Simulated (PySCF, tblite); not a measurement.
# C6H12FGeN: geometry, infrared bands and NMR shifts

What infrared bands and NMR shifts should C6H12FGeN (`C/[C](=C/F)[Ge@@H]1[CH2][C@H](C)[NH]1`) show?

The runs use tblite 0.8.0 and PySCF 2.14.0, with density-fitted response routines of our own; the level of theory stands in each step. All values are computed, except where a source is named. Atoms are numbered from 0 throughout.

## (1) The molecule as given

21 atoms, charge 0, multiplicity 1; geometry from: force field or distance geometry start.

Bonds of the start (Å): C0–C1 1.51, C1–C2 1.34, C2–F3 1.38, C1–Ge4 1.92, Ge4–C5 1.91, C5–C6 1.53, C6–C7 1.53, C6–N8 1.48, N8–Ge4 1.85, C0–H9 1.11, C0–H10 1.10, C0–H11 1.12, C2–H12 1.08, Ge4–H13 1.56, C5–H14 1.11, C5–H15 1.12, C6–H16 1.11, C7–H17 1.12, C7–H18 1.11, C7–H19 1.11, N8–H20 1.04.

## (2) Relaxing the molecule with GFN2-xTB

Job settings and geometry (Å):

```
{"job": {"kind": "relax", "xc": "GFN2-xTB", "basis": "xTB"}, "charge": 0, "multiplicity": 1}
C      2.115600    -0.341200     1.203400
C      1.810600     0.018000    -0.234900
C      2.640500     0.834400    -0.890700
F      2.379800     1.182400    -2.195700
Ge     0.248400    -0.716100    -1.082300
C     -1.193700     0.540500    -1.136600
C     -1.933700    -0.272600    -0.069400
C     -2.128300     0.506600     1.238700
N     -0.974100    -1.383500     0.141700
H      2.101300     0.580800     1.830200
H      3.097900    -0.830200     1.275000
H      1.337800    -1.037900     1.605900
H      3.505100     1.254700    -0.400000
H      0.423000    -1.606700    -2.348400
H     -1.712300     0.542700    -2.112700
H     -0.869500     1.552400    -0.788400
H     -2.910100    -0.643900    -0.449100
H     -2.621100    -0.157300     1.989500
H     -1.159400     0.853900     1.643000
H     -2.782900     1.382500     1.058000
H     -1.383800    -2.242500    -0.277400
```

Launch:

```
$ OMP_NUM_THREADS=1 python probes_run.py task.json out
```

One launch serves the whole session: the jobs run in the order shown.

The log of the run:

```text
step      E/eV     max force
  0    -774.75974    1.678
  1    -774.93198    1.036
  2    -774.99977    0.831
  3    -775.04997    0.532
  4    -775.09504    0.461
  5    -775.13313    0.426
  6    -775.15899    0.412
  7    -775.18311    0.406
  8    -775.20335    0.284
  9    -775.21966    0.288
 10    -775.23138    0.215
 11    -775.24040    0.277
 12    -775.24873    0.256
 13    -775.25684    0.195
 14    -775.26410    0.170
 15    -775.27059    0.184
 16    -775.27688    0.204
 17    -775.28285    0.156
 18    -775.28818    0.152
 19    -775.29255    0.149
 20    -775.29504    0.222
 21    -775.29646    0.279
 22    -775.29828    0.099
 23    -775.29960    0.071
 24    -775.30069    0.080
 25    -775.30165    0.080
 26    -775.30251    0.064
 27    -775.30339    0.081
 28    -775.30439    0.089
 29    -775.30514    0.072
 30    -775.30568    0.057
 31    -775.30624    0.048
 32    -775.30695    0.076
 33    -775.30773    0.076
 34    -775.30841    0.054
 35    -775.30898    0.060
 36    -775.30968    0.087
 37    -775.31067    0.127
 38    -775.31179    0.119
 39    -775.31273    0.063
 40    -775.31347    0.065
 41    -775.31430    0.087
 42    -775.31546    0.144
 43    -775.31700    0.156
 44    -775.31863    0.103
 45    -775.31999    0.081
 46    -775.32107    0.089
 47    -775.32225    0.110
 48    -775.32375    0.113
 49    -775.32528    0.096
 50    -775.32653    0.104
 51    -775.32744    0.088
 52    -775.32815    0.061
 53    -775.32882    0.063
 54    -775.32949    0.060
 55    -775.33009    0.069
 56    -775.33063    0.069
 57    -775.33114    0.063
 58    -775.33160    0.044
 59    -775.33201    0.057
 60    -775.33242    0.065
 61    -775.33286    0.060
 62    -775.33335    0.045
 63    -775.33388    0.052
 64    -775.33438    0.049
 65    -775.33482    0.048
 66    -775.33523    0.056
 67    -775.33569    0.058
 68    -775.33625    0.061
 69    -775.33688    0.064
 70    -775.33745    0.053
 71    -775.33794    0.049
 72    -775.33846    0.062
 73    -775.33915    0.100
 74    -775.34004    0.101
 75    -775.34086    0.061
 76    -775.34154    0.056
 77    -775.34230    0.068
 78    -775.34326    0.106
 79    -775.34448    0.117
 80    -775.34556    0.087
 81    -775.34660    0.086
 82    -775.34740    0.079
 83    -775.34852    0.075
 84    -775.34918    0.064
 85    -775.35002    0.074
 86    -775.35067    0.075
 87    -775.35139    0.069
 88    -775.35198    0.056
 89    -775.35248    0.074
 90    -775.35300    0.087
 91    -775.35370    0.086
 92    -775.35418    0.064
 93    -775.35468    0.044
 94    -775.35512    0.050
 95    -775.35568    0.075
 96    -775.35640    0.088
 97    -775.35723    0.076
 98    -775.35798    0.069
 99    -775.35834    0.102
100    -775.35917    0.068
101    -775.35972    0.039
102    -775.36043    0.057
103    -775.36088    0.050
104    -775.36130    0.046
105    -775.36183    0.064
106    -775.36245    0.074
107    -775.36319    0.097
108    -775.36410    0.065
109    -775.36496    0.061
110    -775.36572    0.059
111    -775.36648    0.056
112    -775.36711    0.057
113    -775.36724    0.085
114    -775.36759    0.058
115    -775.36778    0.034
116    -775.36797    0.028
117    -775.36827    0.031
118    -775.36852    0.039
119    -775.36873    0.033
120    -775.36888    0.031
121    -775.36902    0.026
122    -775.36917    0.023
123    -775.36931    0.023
124    -775.36943    0.024
125    -775.36957    0.027
126    -775.36975    0.031
127    -775.37001    0.039
128    -775.37038    0.050
129    -775.37087    0.055
130    -775.37144    0.057
131    -775.37200    0.045
132    -775.37253    0.045
133    -775.37261    0.106
134    -775.37349    0.093
135    -775.37399    0.073
136    -775.37521    0.051
137    -775.37550    0.037
138    -775.37608    0.047
139    -775.37654    0.048
140    -775.37702    0.044
141    -775.37748    0.051
142    -775.37784    0.054
143    -775.37808    0.036
144    -775.37829    0.042
145    -775.37849    0.029
146    -775.37874    0.028
147    -775.37883    0.025
148    -775.37893    0.020
149    -775.37899    0.022
150    -775.37905    0.017
151    -775.37909    0.022
152    -775.37913    0.022
153    -775.37917    0.021
154    -775.37923    0.021
155    -775.37933    0.023
156    -775.37945    0.028
157    -775.37960    0.036
158    -775.37976    0.033
159    -775.37991    0.035
160    -775.38002    0.021
161    -775.38011    0.021
162    -775.38018    0.014
163    -775.38023    0.028
164    -775.38028    0.015
165    -775.38034    0.010
166    -775.38037    0.010
167    -775.38039    0.008
```

Relaxation path: (not every step is listed)

| step | energy from step 0 (eV) | largest force (eV/Å) |
| --- | --- | --- |
| 0 | 0.0000 | 1.6782 |
| 1 | -0.1722 | 1.0362 |
| 2 | -0.2400 | 0.8306 |
| 3 | -0.2902 | 0.5318 |
| 4 | -0.3353 | 0.4612 |
| 5 | -0.3734 | 0.4259 |
| 6 | -0.3993 | 0.4120 |
| 7 | -0.4234 | 0.4065 |
| 8 | -0.4436 | 0.2842 |
| 23 | -0.5399 | 0.0706 |
| 38 | -0.5521 | 0.1189 |
| 53 | -0.5691 | 0.0633 |
| 68 | -0.5765 | 0.0611 |
| 83 | -0.5888 | 0.0748 |
| 98 | -0.5982 | 0.0687 |
| 113 | -0.6075 | 0.0848 |
| 128 | -0.6106 | 0.0503 |
| 143 | -0.6183 | 0.0358 |
| 158 | -0.6200 | 0.0329 |
| 162 | -0.6204 | 0.0142 |
| 163 | -0.6205 | 0.0283 |
| 164 | -0.6205 | 0.0153 |
| 165 | -0.6206 | 0.0105 |
| 166 | -0.6206 | 0.0102 |
| 167 | -0.6207 | 0.0081 |

Distances of close pairs at the start and the end, largest changes first:

| bond | before (Å) | after (Å) | change (Å) |
| --- | --- | --- | --- |
| Ge4–C5 | 1.914 | 1.992 | +0.079 |
| C1–Ge4 | 1.923 | 1.985 | +0.062 |
| N8–H20 | 1.040 | 1.008 | -0.032 |
| C5–H15 | 1.118 | 1.087 | -0.031 |
| C0–H11 | 1.119 | 1.089 | -0.030 |
| C7–H17 | 1.117 | 1.088 | -0.029 |
| Ge4–H13 | 1.558 | 1.531 | -0.027 |
| C0–H9 | 1.115 | 1.088 | -0.027 |

The end geometry stands in the next job.

## (3) Vibrational analysis with GFN2-xTB

Job settings and geometry (Å):

```
{"job": {"kind": "ir", "xc": "GFN2-xTB", "basis": "xTB"}, "charge": 0, "multiplicity": 1}
C      2.285662    -0.264449     1.195198
C      2.030340     0.019519    -0.243595
C      2.892789     0.645333    -1.018722
F      2.563173     0.875800    -2.315008
Ge     0.301393    -0.478074    -1.081331
C     -1.279009     0.733249    -1.023749
C     -1.967830    -0.304877    -0.120111
C     -2.577716     0.286773     1.142857
N     -0.823475    -1.169344     0.184990
H      3.201565     0.209845     1.542270
H      2.359050    -1.340861     1.346953
H      1.443902     0.089471     1.787839
H      3.875461     1.023888    -0.774675
H      0.562731    -1.273159    -2.363164
H     -1.810861     0.937847    -1.948358
H     -1.100676     1.671133    -0.503808
H     -2.751272    -0.839362    -0.673855
H     -3.000426    -0.499419     1.764859
H     -1.808914     0.804045     1.711886
H     -3.365590     0.990254     0.883535
H     -1.039218    -2.100666     0.505518
```

The log of the run:

```text
mode    cm-1     km/mol
  1      20.1      0.86
  2      49.4      0.47
  3      89.7      0.89
  4     105.5      0.74
  5     121.5      3.65
  6     159.7      2.42
  7     216.0      0.28
  8     252.3      6.96
  9     276.8      2.01
 10     319.7      6.57
 11     346.3     17.85
 12     362.1     14.43
 13     428.3     54.20
 14     464.2     19.70
 15     499.0     34.98
 16     530.7     86.92
 17     555.7     20.94
 18     608.9     46.55
 19     639.0    160.25
 20     718.8     35.43
 21     772.8     80.89
 22     781.2     21.13
 23     884.7      0.66
 24     958.5      7.62
 25     981.5     23.16
 26     984.0     23.96
 27    1021.1      3.91
 28    1068.6      6.96
 29    1073.3    120.43
 30    1111.9     25.88
 31    1127.9     11.54
 32    1146.6     30.24
 33    1167.9      9.81
 34    1216.5     49.04
 35    1225.7     10.68
 36    1299.3      9.19
 37    1329.2     20.31
 38    1390.4      6.22
 39    1397.6      6.61
 40    1439.6      3.60
 41    1456.7      7.86
 42    1467.9      4.33
 43    1487.2      1.44
 44    1497.5      1.84
 45    1705.1     55.61
 46    1763.5    520.24
 47    2858.5    106.99
 48    2998.6     17.89
 49    3000.2     24.74
 50    3009.5     28.64
 51    3017.6     10.84
 52    3020.7     41.36
 53    3026.6     42.57
 54    3029.9     37.47
 55    3034.4     36.38
 56    3052.7     47.72
 57    3436.7     14.44
```

The strongest bands and the atoms that carry them (share of the mass-weighted mode):

| cm⁻¹ | km/mol | atoms |
| --- | --- | --- |
| 428 | 54.2 | H20 48 %, N8 12 % |
| 531 | 86.9 | H13 78 % |
| 639 | 160.2 | H13 81 % |
| 773 | 80.9 | N8 23 %, H14 19 %, C5 17 %, H20 15 % |
| 1073 | 120.4 | C2 38 %, F3 27 %, H12 12 % |
| 1705 | 55.6 | C1 52 %, C2 43 % |
| 1764 | 520.2 | H13 98 % |
| 2858 | 107.0 | H16 93 % |

## (4) Shielding tensors: PBE0/pcSseg-1

The job, as its differences from that of step 3:

```diff
@@ -1,2 +1,2 @@
-{"job": {"kind": "ir", "xc": "GFN2-xTB", "basis": "xTB"}, "charge": 0, "multiplicity": 1}
+{"job": {"kind": "nmr", "xc": "PBE0", "basis": "pcSseg-1"}, "charge": 0, "multiplicity": 1}
 C      2.285662    -0.264449     1.195198
```

With the program's defaults for keys left out, this is: GIAO PBE0/pcSseg-1 NMR shielding, non-relativistic, gas phase.

The log of the run:

```text
coarse grid: 78584 points
cycle   1  E = -2466.3178561361  dE =  4.018e-01  |g| = 1.070e+00  |ddm| = 4.242e+00
cycle   2  E = -2466.2014866206  dE =  1.164e-01  |g| = 1.281e+00  |ddm| = 1.525e+00
cycle   3  E = -2466.4464492171  dE = -2.450e-01  |g| = 1.825e-01  |ddm| = 1.068e+00
cycle   4  E = -2466.4532339555  dE = -6.785e-03  |g| = 7.590e-02  |ddm| = 2.254e-01
cycle   5  E = -2466.4543193853  dE = -1.085e-03  |g| = 1.369e-02  |ddm| = 7.488e-02
cycle   6  E = -2466.4543541428  dE = -3.476e-05  |g| = 5.984e-03  |ddm| = 1.720e-02
cycle   7  E = -2466.4543617784  dE = -7.636e-06  |g| = 1.326e-03  |ddm| = 6.048e-03
final grid: 167352 points
cycle   8  E = -2466.4544131091  dE =  4.262e-07  |g| = 2.024e-03  |ddm| = 3.808e-03
cycle   9  E = -2466.4544112953  dE =  1.814e-06  |g| = 3.449e-03  |ddm| = 4.638e-03
cycle  10  E = -2466.4544140280  dE = -2.733e-06  |g| = 2.566e-04  |ddm| = 2.962e-03
cycle  11  E = -2466.4544140435  dE = -1.554e-08  |g| = 5.018e-05  |ddm| = 2.909e-04
cycle  12  E = -2466.4544140439  dE = -4.047e-10  |g| = 9.861e-06  |ddm| = 4.684e-05
converged SCF energy = -2466.4544140439

GIAO shielding tensors (ppm)
atom      isotropic    diamagn.    paramagn.     s11        s22        s33       span
  0 C      172.158     244.092     -71.934    160.509    171.846    184.121     23.612
  1 C       57.304     266.736    -209.431    -46.183     72.335    145.760    191.942
  2 C       27.529     244.842    -217.313    -74.310     65.207     91.690    166.000
  3 F      285.002     477.334    -192.333    193.261    308.999    352.744    159.483
  4 Ge    1355.417    2755.185   -1399.767   1276.507   1365.694   1424.052    147.545
  5 C      154.374     253.230     -98.856    121.916    150.671    190.534     68.617
  6 C      129.145     246.339    -117.194    104.364    126.810    156.261     51.897
  7 C      154.429     246.265     -91.837    138.173    141.214    183.899     45.726
  8 N      214.027     324.555    -110.527    160.064    210.454    271.563    111.499
  9 H       29.956      28.749       1.208     25.772     27.909     36.188     10.416
 10 H       29.943      28.790       1.153     25.656     27.873     36.300     10.644
 11 H       29.250      30.840      -1.590     23.690     29.676     34.385     10.695
 12 H       24.637      29.170      -4.533     21.809     24.039     28.064      6.255
 13 H       25.213      29.087      -3.874     18.044     21.373     36.220     18.176
 14 H       29.440      31.544      -2.105     25.603     26.914     35.803     10.201
 15 H       30.059      32.760      -2.701     26.793     28.736     34.649      7.856
 16 H       27.616      30.988      -3.371     24.153     26.185     32.511      8.357
 17 H       30.419      28.971       1.449     26.600     27.637     37.021     10.420
 18 H       30.524      30.385       0.139     27.366     30.504     33.703      6.337
 19 H       30.657      28.518       2.139     26.504     27.840     37.627     11.124
 20 H       31.157      35.053      -3.897     23.209     27.830     42.431     19.222
```

It took 81 s on 1 thread of Arm Neoverse V1, shared host; peak memory 1 GiB.

The references, computed at this level on geometries of the same kind, shield at (ppm): 1H TMS 31.72, 13C TMS 186.9, 19F CFCl3 170.9, 15N NH3 267.7, 73Ge GeMe4 1331. Their shielding less the atom's gives the shift. The references are single molecules in the gas phase, so shifts against H2O, NH3, PH3, H3PO4 or CFCl3 are not on the usual liquid scales and can be off by tens of ppm. Atoms listed in one row are averaged.

| atoms | environment | σ (ppm) | δ (ppm) |
| --- | --- | --- | --- |
| C2 | alkene CH | 27.5 | 159.4 |
| C1 | fully substituted alkene carbon | 57.3 | 129.6 |
| C6 | sp3 CH bonded to N | 129.1 | 57.8 |
| C5 | sp3 CH2 bonded to Ge | 154.4 | 32.6 |
| C7 | methyl carbon | 154.4 | 32.5 |
| C0 | allylic methyl carbon | 172.2 | 14.8 |
| H12 | hydrogen on an alkene CH | 24.64 | 7.08 |
| H13 | hydrogen on a germanium bonded to 2 C, N, in a 4-membered ring | 25.21 | 6.50 |
| H16 | hydrogen on an sp3 CH bonded to N | 27.62 | 4.10 |
| H14 | hydrogen on an sp3 CH2 bonded to Ge | 29.44 | 2.28 |
| H9, H10, H11 | hydrogen on an allylic methyl carbon | 29.72 | 2.00 |
| H15 | hydrogen on an sp3 CH2 bonded to Ge | 30.06 | 1.66 |
| H17, H18, H19 | hydrogen on a methyl carbon | 30.53 | 1.18 |
| H20 | hydrogen on a nitrogen bonded to C, Ge, in a 4-membered ring | 31.16 | 0.56 |
| F3 | vinylic fluorine | 285.0 | -114.1 |
| Ge4 | germanium bonded to 2 C, N, H, in a 4-membered ring | 1355 | -24 |
| N8 | nitrogen bonded to C, Ge, H, in a 4-membered ring | 214.0 | 53.7 |

The run also stored atomic charges by several schemes (e):

| atoms | Mulliken | IAO | Hirshfeld | ESP fit |
| --- | --- | --- | --- | --- |
| C0 | -0.15 | -0.41 | -0.12 | -0.61 |
| C1 | -0.71 | -0.27 | -0.11 | 0.05 |
| C2 | 0.32 | 0.12 | 0.02 | -0.16 |
| F3 | -0.29 | -0.28 | -0.09 | -0.15 |
| Ge4 | 0.94 | 0.86 | 0.40 | 0.65 |
| C5 | -0.44 | -0.51 | -0.15 | -0.65 |
| C6 | -0.08 | 0.02 | 0.01 | 0.66 |
| C7 | -0.19 | -0.42 | -0.13 | -0.65 |
| N8 | -0.70 | -0.67 | -0.26 | -0.86 |

Mayer bond orders: C0–C1 1.05, C1–C2 1.84, C2–F3 0.92, C1–Ge4 0.77, Ge4–C5 0.95, C5–C6 0.95, C6–C7 1.03, C6–N8 0.93, N8–Ge4 0.88.

Ring of atoms Ge4, C5, C6, N8: NICS(0) -3.6, NICS(1) -0.8, NICS(1)zz 3.8 ppm (means of both faces).

## (5) Results

| quantity | value |
| --- | --- |
| strongest single infrared mode (GFN2-xTB) | 1764 cm⁻¹, 520 km/mol |
| zero-point energy (GFN2-xTB) | 102.9 kcal/mol |
| 13C shifts against TMS (PBE0/pcSseg-1) | 159.4, 129.6, 57.8, 32.6, 32.5, 14.8 ppm |
| 1H shifts against TMS (PBE0/pcSseg-1, means over atoms taken as alike) | 7.08, 6.50, 4.10, 2.28, 2.00, 1.66, 1.18, 0.56 ppm |
| 19F shifts against CFCl3 (PBE0/pcSseg-1) | -114.1 ppm |
| 73Ge shifts against GeMe4 (PBE0/pcSseg-1) | -24 ppm |
| 15N shifts against NH3 (PBE0/pcSseg-1) | 53.7 ppm |

The optimisation took 167 steps and gained 0.621 eV; among the close pairs (by a distance rule), Ge4–C5 changed most, from 1.914 to 1.992 Å. No mode is imaginary among the 57: a minimum at this level. The strongest single mode, at 1764 cm⁻¹, moves mainly H13. GFN2-xTB is a fitted tight-binding method: band positions and strengths are rough. Its intensities can rank the bands wrongly. The most deshielded hydrogen is H12 (hydrogen on an alkene CH), at 7.08 ppm: attached to an sp2 carbon and in the plane of the double bond. At PBE0/pcSseg-1: The widest tensor belongs to C1: span 192 ppm, with a paramagnetic part of -209 ppm. Spin-orbit coupling is left out, which matters for shieldings and couplings at and beside the heavy atoms.
